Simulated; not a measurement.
# CH4BNS: harmonic frequencies at the relaxed geometry

A script is to give harmonic frequencies at the relaxed geometry; the system is CH4BNS. SMILES: NBC=S.

All numbers are computed with an electronic-structure code through its Python package. Level of theory: PBE0/def2-SVP.

## (1) Starting point

Bond lengths: N1–B2 1.461 Å, B2–C3 1.570 Å, C3–S4 1.350 Å, N1–H5 1.065 Å, N1–H6 1.074 Å, B2–H7 1.208 Å, C3–H8 1.129 Å. Angles: N1–B2–C3 120.8°, N1–B2–H7 119.5°, C3–B2–H7 119.6°, B2–N1–H5 111.8°, B2–N1–H6 110.6°, H5–N1–H6 105.3°, B2–C3–S4 124.1°, B2–C3–H8 115.5°, S4–C3–H8 120.3°.

No structure file is read: the coordinates are typed or built in the script.

## (2) Script

Input file run_freq.py:

```python
'''Harmonic frequencies of CH4BNS at its relaxed geometry.'''

from dataclasses import dataclass
import itertools

import dft as az
from ase import Atoms
from ase.data import atomic_numbers, covalent_radii
from ase.thermochemistry import IdealGasThermo
import numpy as np


@dataclass
class Options:
    basis_set: str = 'def2-SVP'
    functional: str = 'pbe0'


opts = Options()

molecule = (
    az.Crystal.molecule()
    .atom('N', (-0.49, 1.2586, -0.3961))
    .atom('B', (0.4416, 0.3938, 0.3233))
    .atom('C', (0.3077, -1.169, 0.2515))
    .atom('S', (-0.6185, -1.8155, -0.4886))
    .atom('H', (-0.4985, 1.0495, -1.44))
    .atom('H', (-1.4975, 1.0881, -0.0649))
    .atom('H', (1.3416, 0.8879, 0.9604))
    .atom('H', (1.1057, -1.7505, 0.7987))
)

calc = molecule.calculation()
calc = calc.basis(gaussian=opts.basis_set)
calc = calc.functional(opts.functional)
calc = calc.scf(lower_state_search='light')
symbols = [site.symbol for site in molecule.cartesian_sites]
start = np.array([site.position_ang for site in molecule.cartesian_sites], dtype=float)
report = calc.relax(force_tolerance=0.003, max_steps=100).run(threads=1).report
end = np.array(report['positions_ang'])

# pairs closer than 1.2 times the sum of covalent radii, before or after
radius = [covalent_radii[atomic_numbers[s]] for s in symbols]
span = lambda where, i, j: np.linalg.norm(where[i] - where[j])
bonded = [(i, j) for i, j in itertools.combinations(range(len(symbols)), 2) if min(span(start, i, j), span(end, i, j)) < 1.2 * (radius[i] + radius[j])]
print('pair        before    after (A)')
for i, j in bonded:
    print(f'{symbols[i]}{i}-{symbols[j]}{j}'.ljust(10), f'{span(start, i, j):8.4f} {span(end, i, j):8.4f}')
for first, second in list(itertools.combinations(bonded, 2)):
    shared = set(first) & set(second)
    if shared and symbols[(j := shared.pop())] != 'H':
        i, k = sorted((set(first) | set(second)) - {j})
        u, v = end[i] - end[j], end[k] - end[j]
        angle = np.degrees(np.arccos(np.clip(u @ v / np.linalg.norm(u) / np.linalg.norm(v), -1, 1)))
        print(f'final angle {symbols[i]}{i}-{symbols[j]}{j}-{symbols[k]}{k}: {angle:.2f} deg')

# same settings at the minimum
minimum = az.Crystal.molecule()
for symbol, place in zip(symbols, end):
    minimum = minimum.atom(symbol, place.tolist())
vibrating = (
    minimum.calculation()
    .basis(gaussian=opts.basis_set)
    .functional(opts.functional)
    .scf(lower_state_search='light')
    .phonons(temperatures=(200, 600, 100))
)
vib = vibrating.run(threads=1).report['vibrations']
sums = vib['harmonic_sums']
modes = [m['omega_inv_cm'] for m in sums['modes_at_gamma'] if m['rigid_motion'] == 'no']
print('frequencies (1/cm):', ' '.join(f'{w:.0f}' for w in modes))
print('imaginary modes:', sum(w < 0 for w in modes), ' zero-point energy:', round(sums['zero_point_energy_ev'], 4), 'eV')
# rigid rotor and ideal gas, symmetry number taken as one
gas = IdealGasThermo(vib_energies=[w / 8065.544 for w in modes if w > 0], geometry='linear' if len(modes) == 3 * len(symbols) - 5 else 'nonlinear',
                     atoms=Atoms(symbols, positions=end), symmetrynumber=1, spin=0.0)
print(f'H(298 K) - E = {gas.get_enthalpy(298.15, verbose=False):.4f} eV')
print(f'S(298 K, 1 bar) = {96485.33 * gas.get_entropy(298.15, 1e5, verbose=False):.1f} J/(mol K) with symmetry number 1')
```

## (3) The calls as engine input

The engine receives this input (first run):

```yaml
crystal:
  periodic: [false, false, false]
  atoms:
    - { symbol: "N", position_ang: [-0.49, 1.2586, -0.3961] }
    - { symbol: B, position_ang: [0.4416, 0.3938, 0.3233] }
    - { symbol: C, position_ang: [0.3077, -1.169, 0.2515] }
    - { symbol: S, position_ang: [-0.6185, -1.8155, -0.4886] }
    - { symbol: H, position_ang: [-0.4985, 1.0495, -1.44] }
    - { symbol: H, position_ang: [-1.4975, 1.0881, -0.0649] }
    - { symbol: H, position_ang: [1.3416, 0.8879, 0.9604] }
    - { symbol: H, position_ang: [1.1057, -1.7505, 0.7987] }
basis:
  gaussian:
    orbitals: def2-SVP
hamiltonian:
  xc: pbe0
scf:
  lower_state_search: light
relax:
  f_tol: 0.003
  max_steps: 100
```

## (4) The run

The run is started by

```bash
python run_freq.py
```

Standard output:

```text
pair        before    after (A)
N0-B1        1.4606   1.3822
N0-H4        1.0647   1.0105
N0-H5        1.0742   1.0181
B1-C2        1.5702   1.5908
B1-H6        1.2083   1.2097
C2-S3        1.3504   1.6258
C2-H7        1.1289   1.1029
final angle B1-N0-H4: 124.64 deg
final angle B1-N0-H5: 119.71 deg
final angle N0-B1-C2: 118.14 deg
final angle N0-B1-H6: 120.59 deg
final angle H4-N0-H5: 115.66 deg
final angle C2-B1-H6: 121.27 deg
final angle B1-C2-S3: 123.71 deg
final angle B1-C2-H7: 118.57 deg
final angle S3-C2-H7: 117.72 deg
frequencies (1/cm): 88 210 501 556 662 801 835 894 939 1111 1141 1329 1394 1590 2622 3105 3565 3727
imaginary modes: 0  zero-point energy: 1.5542 eV
H(298 K) - E = 1.7156 eV
S(298 K, 1 bar) = 301.0 J/(mol K) with symmetry number 1
```

Run time: 2.3 min. Hardware: 1 thread of Arm Neoverse V2, shared host; peak memory 0.29 GiB.

## (5) What changed from run to run

The engine's inputs for the other runs:

Run 2, against run 1:

```diff
@@ -4,8 +4,8 @@
-    - { symbol: "N", position_ang: [-0.49, 1.2586, -0.3961] }
-    - { symbol: B, position_ang: [0.4416, 0.3938, 0.3233] }
-    - { symbol: C, position_ang: [0.3077, -1.169, 0.2515] }
-    - { symbol: S, position_ang: [-0.6185, -1.8155, -0.4886] }
-    - { symbol: H, position_ang: [-0.4985, 1.0495, -1.44] }
-    - { symbol: H, position_ang: [-1.4975, 1.0881, -0.0649] }
-    - { symbol: H, position_ang: [1.3416, 0.8879, 0.9604] }
-    - { symbol: H, position_ang: [1.1057, -1.7505, 0.7987] }
+    - { symbol: "N", position_ang: [-0.506863905573105, 1.0472286546956233, -0.49112926592749584] }
+    - { symbol: B, position_ang: [0.49176516610584436, 0.365164676029363, 0.1783008248521427] }
+    - { symbol: C, position_ang: [0.31752462675543663, -1.201746457126283, 0.39068535013719974] }
+    - { symbol: S, position_ang: [-0.9679705470333235, -2.04618281190949, -0.13618145226389938] }
+    - { symbol: H, position_ang: [-0.49737653146099514, 2.039936462806653, -0.6798320945594473] }
+    - { symbol: H, position_ang: [-1.3227772507631124, 0.5417723449739668, -0.8306754422776197] }
+    - { symbol: H, position_ang: [1.4681575224221832, 0.9497163788529802, 0.588475439348536] }
+    - { symbol: H, position_ang: [1.1096409195470713, -1.7529892483228144, 0.9246566406905845] }
@@ -19,3 +19,5 @@
-relax:
-  f_tol: 0.003
-  max_steps: 100
+phonons:
+  temperatures:
+    t_min: 200.0
+    t_max: 600.0
+    t_step: 100.0
```

## (6) The runs side by side

From the records of these 2 runs:

```tsv
run	kind of run	energy from run 2 (eV)	SCF cycles in all	CPU time (s)
1	relaxation	0.0000	173	62
2	phonons	0.0000	305	74
```

## (7) The relaxation of run 1, step by step

Relaxation path:

```csv
step,energy from step 1 (eV),largest force component (eV/Å)
1,0.0000,16.8614
2,-2.2189,5.7782
3,-2.5370,2.3479
4,-2.7724,0.8867
5,-2.9234,1.4945
6,-3.1643,1.7728
7,-3.4877,2.0399
8,-3.8011,1.7967
9,-4.0373,1.2223
10,-4.1515,0.6410
11,-4.1929,0.1913
12,-4.1953,0.2080
13,-4.1969,0.1805
14,-4.1978,0.0127
15,-4.1978,0.0827
16,-4.1979,0.0041
17,-4.1977,0.0470
18,-4.1979,0.0189
19,-4.1979,0.0070
20,-4.1980,0.0048
21,-4.1980,0.0035
22,-4.1980,0.0011
```

Step 1 is the start. Steps 15, 17 were tried and not accepted.

Before: Bond lengths: N1–B2 1.461 Å, B2–C3 1.570 Å, C3–S4 1.350 Å, N1–H5 1.065 Å, N1–H6 1.074 Å, B2–H7 1.208 Å, C3–H8 1.129 Å. Angles: N1–B2–C3 120.8°, N1–B2–H7 119.5°, C3–B2–H7 119.6°, B2–N1–H5 111.8°, B2–N1–H6 110.6°, H5–N1–H6 105.3°, B2–C3–S4 124.1°, B2–C3–H8 115.5°, S4–C3–H8 120.3°.

After: Bond lengths: N1–B2 1.382 Å, B2–C3 1.591 Å, C3–S4 1.626 Å, N1–H5 1.011 Å, N1–H6 1.018 Å, B2–H7 1.210 Å, C3–H8 1.103 Å. Angles: N1–B2–C3 118.1°, N1–B2–H7 120.6°, C3–B2–H7 121.3°, B2–N1–H5 124.6°, B2–N1–H6 119.7°, H5–N1–H6 115.7°, B2–C3–S4 123.7°, B2–C3–H8 118.6°, S4–C3–H8 117.7°.

## (8) Vibrations

Frequencies (cm⁻¹; negative: imaginary): 88, 210, 501, 556, 662, 801, 835, 894, 939, 1111, 1141, 1329, 1394, 1590, 2622, 3105, 3565, 3727.

## (9) What came out

```
                             quantity        value
                        runs compared            2
     moves of the relaxation of run 1           19
               energy gained in run 1     4.198 eV
last largest force component of run 1  0.0011 eV/Å
                    highest frequency    3727 cm⁻¹
                      imaginary modes            0
                    zero-point energy     1.554 eV
```

Run 1: After 19 moves the largest shift is 1.249 Å, of atom 5 (H). So large a move can change the bonding: the results belong to the relaxed structure. All frequencies are real, so the geometry is a minimum. The values are harmonic; measured fundamentals also hold anharmonic shifts, mostly downward for stretches. Caveats:
- The frequencies are harmonic and unscaled, in a modest basis.
- The result belongs to the one conformer reached from this start, and soft torsions count as harmonic oscillators.
- The entropy takes a symmetry number of 1; a symmetric molecule's is lower by R ln(sigma).
